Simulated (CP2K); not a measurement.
NaLaMnMoO6 under changes of volume

One of the cells (13.566 Å³/atom); the others are scaled copies at fixed shape and fractional positions:

```
Na La Mn Mo O
1.0
     5.43213    0.00000    0.00000
     2.43338    4.93995    0.00000
     0.10350    2.66612    5.05559
Na La Mn Mo O
1 1 1 1 6
Direct
  0.69740 0.05972 0.73638
  0.41072 0.51412 0.00994
  0.92147 0.57866 0.41655
  0.21633 0.97870 0.33337
  0.56869 0.61375 0.56391
  0.40995 0.05114 0.05764
  0.31236 0.21070 0.45135
  0.04288 0.86047 0.12140
  0.05836 0.76646 0.60633
  0.86183 0.36628 0.20313
```

The cell was built by a generator and needn't be a form met in nature.

* Program: CP2K 2026.2
* Functional: PBE
* Potentials or basis: POTENTIAL_UZH Na GTH-PBE-q9, Mo GTH-PBE-q14, O GTH-PBE-q6; GTH_POTENTIALS La GTH-PBE-q11, Mn GTH-PBE-q15; TZVP-MOLOPT-PBE-GTH, TZVP-MOLOPT-SR-GTH basis
* Density cutoff: 18368 eV
* k mesh: 6 × 6 × 5
* Occupations: fermi-dirac, width 0.05 eV
* Spin: collinear spin, ferromagnetic start
* Starting moments: [0.0, 0.0, 4.0, 1.0, 0.0, 0.0, 0.0, 0.0, 0.0, 0.0] μB

```csv
volume (Å³/atom),energy over the lowest point (meV/atom),pressure (GPa)
12.752,?,?
13.024,17.47,8.7
13.295,5.96,5.0
13.566,0.36,1.7
13.838,0.00,-1.2
14.109,4.40,-3.9
14.380,13.04,-6.3
```

Problem. What does the run at 12.752 Å³/atom give?

Solution. Energy over the lowest point 35.47 meV/atom; pressure 12.7 GPa.

Worked out: A Birch-Murnaghan fit of order 3 (a polynomial in V^(-2/3)) to the other rows has its minimum at 13.72 Å³/atom with B0 = V·E''(V) = 148 GPa and B' = 4.5 at fixed shape and positions, which overstates the stiffness. It gives 35.60 meV/atom at 12.752 Å³/atom, against the run's 35.47, and -dE/dV = 12.8 GPa, against 12.7.

Energies are extrapolated to zero smearing.

Caveats: the basis of atomic orbitals isn't converged, which shifts pressures, moduli and gaps; a cell with one magnetic atom can't hold antiferromagnetic order, which such compounds often take.

Cost: 7 timed runs behind this (PBE single point; inputs of 10 atoms) took 2.3 to 6.2 min of wall time each (median 2.6 min), on 6 MPI ranks of Intel Xeon 6975P-C (Granite Rapids). Launch command: `OMP_NUM_THREADS=1 mpirun -n 6 cp2k.psmp -i nalamnmoo6_eos.inp -o nalamnmoo6_eos.out`. The hosts were shared with other jobs, which can slow a run.
